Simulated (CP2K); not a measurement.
# C2H3BClF (SMILES FB1CC1Cl) at GFN2-xTB

What is the vertical electron affinity of C2H3BClF at GFN2-xTB? 

Program for the calculation: CP2K 2026.2.

3 further runs of the same task are left out: 1 that didn't finish, 2 set aside as unsound or not needed.

## Step 1: The system as given

C2H3BClF has 8 atoms, charge 0, and is taken as a singlet. As SMILES, `FB1CC1Cl`. The coordinates come from a GFN2-xTB relaxation.

Bond lengths: F1–B2 1.305 Å, B2–C3 1.528 Å, B2–C4 1.537 Å, C3–C4 1.551 Å, C4–Cl5 1.778 Å, C3–H6 1.081 Å, C3–H7 1.082 Å, C4–H8 1.082 Å. Some angles: F1–B2–C3 150.0°, F1–B2–C4 148.3°, C3–B2–C4 60.8°, B2–C3–C4 59.9°, B2–C4–C3 59.3°, B2–C4–Cl5 121.3°, C3–C4–Cl5 117.0°, B2–C3–H6 124.8°, B2–C3–H7 119.9°, C4–C3–H6 115.0°.

## Step 2: Energy and gradient at GFN2-xTB

File molecule.xyz:

```xyz
8

F     -1.798100    -0.759460     1.320910
B     -0.752740    -0.438080     0.609030
C      0.682770     0.077110     0.524470
C     -0.167790    -0.071030    -0.764160
Cl    -0.637720     1.428190    -1.597210
H      1.564660    -0.546030     0.564670
H      0.913430     1.085860     0.841790
H      0.195500    -0.776550    -1.499510
```

File qs.inp:

```
&GLOBAL
  PROJECT_NAME qs
  RUN_TYPE ENERGY_FORCE
  PRINT_LEVEL MEDIUM
&END GLOBAL

&FORCE_EVAL
  METHOD QUICKSTEP
  &DFT
    CHARGE 0
    MULTIPLICITY 1
    &QS
      METHOD XTB
      EPS_DEFAULT 1.0E-10
      &XTB
        GFN_TYPE TBLITE
        &TBLITE
          METHOD GFN2
        &END TBLITE
        CHECK_ATOMIC_CHARGES F
      &END XTB
    &END QS
    &POISSON
      PERIODIC NONE
      POISSON_SOLVER ANALYTIC
    &END POISSON
    &SCF
      SCF_GUESS ATOMIC
      EPS_SCF 1.0E-06
      MAX_SCF 150
      ADDED_MOS 2
      &DIAGONALIZATION
        ALGORITHM STANDARD
      &END DIAGONALIZATION
      &MIXING
        METHOD DIRECT_P_MIXING
        ALPHA 0.4
      &END MIXING
      &SMEAR ON
        METHOD FERMI_DIRAC
        ELECTRONIC_TEMPERATURE [K] 300
      &END SMEAR
    &END SCF
    &PRINT
      &MOMENTS
        PERIODIC F
        REFERENCE COM
        MAX_MOMENT 1
      &END MOMENTS
      &MO ON
        ENERGIES T
        OCCUPATION_NUMBERS T
        NDIGITS 6
        &EACH
          QS_SCF 0
        &END EACH
        ADD_LAST NUMERIC
      &END MO
      &HIRSHFELD OFF
      &END HIRSHFELD
    &END PRINT
  &END DFT
  &SUBSYS
    &CELL
      ABC [angstrom] 15.4 14.2 14.9
      PERIODIC NONE
    &END CELL
    &TOPOLOGY
      COORD_FILE_NAME molecule.xyz
      COORD_FILE_FORMAT XYZ
      &CENTER_COORDINATES
      &END CENTER_COORDINATES
    &END TOPOLOGY
  &END SUBSYS
  &PRINT
    &FORCES ON
    &END FORCES
  &END PRINT
&END FORCE_EVAL
```

The run is started by

```sh
OMP_NUM_THREADS=1 cp2k.psmp -i qs.inp > qs.out 2>&1
```

Standard output:

```text
CP2K| version string:                                       CP2K version 2026.2
[...]
 GLOBAL| Method name                                                        CP2K
[...]
 GLOBAL| Run type                                                   ENERGY_FORCE
[...]
                             - Atoms:                                          8
[...]
                             - Spherical basis functions:                     28
[...]
 Number of electrons:                                                         28
[...]
  *** SCF run converged in    19 steps ***
[...]
  Fermi energy:                                                -0.30221867748192
[...]
 TB_DIPOLE| Moment [Debye]          1.37481275      -1.53360868       1.13681118
 TB_DIPOLE| Derivative [a.u.]       0.00000000       0.00000000       0.00000000
[...]
 ENERGY| Total FORCE_EVAL ( QS ) energy [hartree]            -16.305134692216708
 FORCES| Atomic forces [hartree/bohr]
 FORCES|   Atom     x               y               z               |f|
 FORCES|      1 -7.71975080E-05 -8.31188765E-05  1.95766704E-06   1.13454993E-04
 FORCES|      2  5.61756535E-05  8.46223532E-05  2.35485521E-05   1.04264956E-04
 FORCES|      3  1.40866774E-05 -2.12340692E-04 -2.81754034E-04   3.53089705E-04
 FORCES|      4  5.99671891E-05  1.83835171E-04  2.38978206E-04   3.07411803E-04
 FORCES|      5  5.31730180E-05 -1.49247503E-04 -7.32958299E-06   1.58606147E-04
 FORCES|      6 -1.28975047E-05  7.27000145E-06  8.33249054E-05   8.46300089E-05
 FORCES|      7 -1.40886475E-05  1.53956005E-04  5.38662491E-05   1.63714734E-04
 FORCES|      8 -7.92188778E-05  1.50235411E-05 -1.12591962E-04   1.38485694E-04
 FORCES| Sum     7.54740237E-17  1.00527564E-16 -1.81725837E-16
 FORCES| Total atomic force                                       2.20966964E-16
[...]
```

Run time: 0.28 s. Hardware: 1 thread of Arm Neoverse V1, shared host.

## Step 3: The doublet anion

molecule.xyz is that of step 2.

File gas.inp:

```
&GLOBAL
    PROJECT_NAME gas
    RUN_TYPE ENERGY_FORCE
    PRINT_LEVEL MEDIUM
&END GLOBAL

&FORCE_EVAL
    METHOD QUICKSTEP
    &DFT
        CHARGE -1
        MULTIPLICITY 2
        LSD T
        # Quickstep
        &QS
            METHOD XTB
            EPS_DEFAULT 1.0E-10
            &XTB
                GFN_TYPE TBLITE
                &TBLITE
                    METHOD GFN2
                &END TBLITE
                CHECK_ATOMIC_CHARGES F
            &END XTB
        &END QS
        # isolated system
        &POISSON
            PERIODIC NONE
            POISSON_SOLVER ANALYTIC
        &END POISSON
        # self-consistent field
        &SCF
            SCF_GUESS ATOMIC
            EPS_SCF 1.0E-06
            MAX_SCF 150
            ADDED_MOS 4
            &DIAGONALIZATION
                ALGORITHM STANDARD
            &END DIAGONALIZATION
            &MIXING
                METHOD DIRECT_P_MIXING
                ALPHA 0.4
            &END MIXING
        &END SCF
        &PRINT
            &MOMENTS
                PERIODIC F
                REFERENCE COM
                MAX_MOMENT 1
            &END MOMENTS
            &MO ON
                ENERGIES T
                OCCUPATION_NUMBERS T
                NDIGITS 6
                &EACH
                    QS_SCF 0
                &END EACH
                ADD_LAST NUMERIC
            &END MO
            &HIRSHFELD OFF
            &END HIRSHFELD
        &END PRINT
    &END DFT
    # structure
    &SUBSYS
        &CELL
            ABC 15.4 14.2 14.9
            PERIODIC NONE
        &END CELL
        &TOPOLOGY
            COORD_FILE_NAME molecule.xyz
            COORD_FILE_FORMAT XYZ
            &CENTER_COORDINATES
            &END CENTER_COORDINATES
        &END TOPOLOGY
    &END SUBSYS
    &PRINT
        &FORCES ON
        &END FORCES
    &END PRINT
&END FORCE_EVAL
```

The run is started by

```sh
OMP_NUM_THREADS=1 cp2k.psmp -i gas.inp -o gas.out
```

Standard output:

```text
CP2K| version string:                                       CP2K version 2026.2
[...]
 GLOBAL| Method name                                                        CP2K
[...]
 GLOBAL| Run type                                                   ENERGY_FORCE
[...]
                             - Atoms:                                          8
[...]
                             - Spherical basis functions:                     28
[...]
 Number of electrons:                                                         15
[...]
  *** SCF run converged in    18 steps ***
[...]
  Fermi energy:                                                -0.00090784687892
[...]
 TB_DIPOLE| Moment [Debye]         -0.34292376      -0.37404419       0.02283725
 TB_DIPOLE| Derivative [a.u.]       0.00000000       0.00000000       0.00000000
[...]
 ENERGY| Total FORCE_EVAL ( QS ) energy [hartree]            -16.442534025336581
 FORCES| Atomic forces [hartree/bohr]
 FORCES|   Atom     x               y               z               |f|
 FORCES|      1 -6.39515462E-02 -1.54880579E-02  4.45800813E-02   7.94799588E-02
 FORCES|      2  5.52118097E-02 -1.18941980E-03 -5.73286589E-02   7.96010916E-02
 FORCES|      3 -4.21573343E-03  5.32808853E-03  4.53783998E-04   6.80932123E-03
 FORCES|      4 -5.64440663E-03 -4.93082734E-02  5.70775499E-02   7.56373708E-02
 FORCES|      5 -7.67523110E-03  4.88143019E-02 -3.41144202E-02   6.00461398E-02
 FORCES|      6  1.39789688E-02 -5.28370333E-03  2.46647136E-03   1.51463716E-02
 FORCES|      7  9.31070668E-03  1.26021939E-02 -2.79505856E-03   1.59159323E-02
 FORCES|      8  2.98543217E-03  4.52487016E-03 -1.03397488E-02   1.16746589E-02
 FORCES| Sum     7.58941521E-17  6.50521303E-17 -1.73472348E-17
 FORCES| Total atomic force                                       1.01452593E-16
[...]
```

Wall time 0.3 s (1 thread of Arm Neoverse V1, shared host).

## Step 4: Summary of results

Level: GFN2-xTB.

| quantity | value |
| --- | --- |
| singlet C2H3BClF: total energy | -16.30513 Eh |
| singlet C2H3BClF: dipole moment (from atomic charges alone) | 2.35 D |
| singlet C2H3BClF: HOMO energy | -10.70 eV |
| singlet C2H3BClF: LUMO energy | -7.33 eV |
| singlet C2H3BClF: HOMO–LUMO gap | 3.38 eV |
| singlet C2H3BClF: largest force on an atom | 0.018 eV/Å |
| doublet anion: total energy | -16.44253 Eh |
| doublet anion: HOMO energy (highest over α and β) | -0.28 eV |
| doublet anion: LUMO energy (lowest over α and β) | 0.23 eV |
| doublet anion: largest force on an atom | 4.093 eV/Å |
| vertical electron affinity (to the doublet anion) | 3.739 eV |

In words: At fixed nuclei the extra electron is bound by 3.74 eV (86 kcal/mol). A minimal valence basis can't be trusted even for the sign of an electron affinity. No empirical shift is applied, and without it xTB methods put this difference several eV too high. The dipole (singlet C2H3BClF) comes from point charges on the atoms alone, without atomic dipoles, so it is partial.
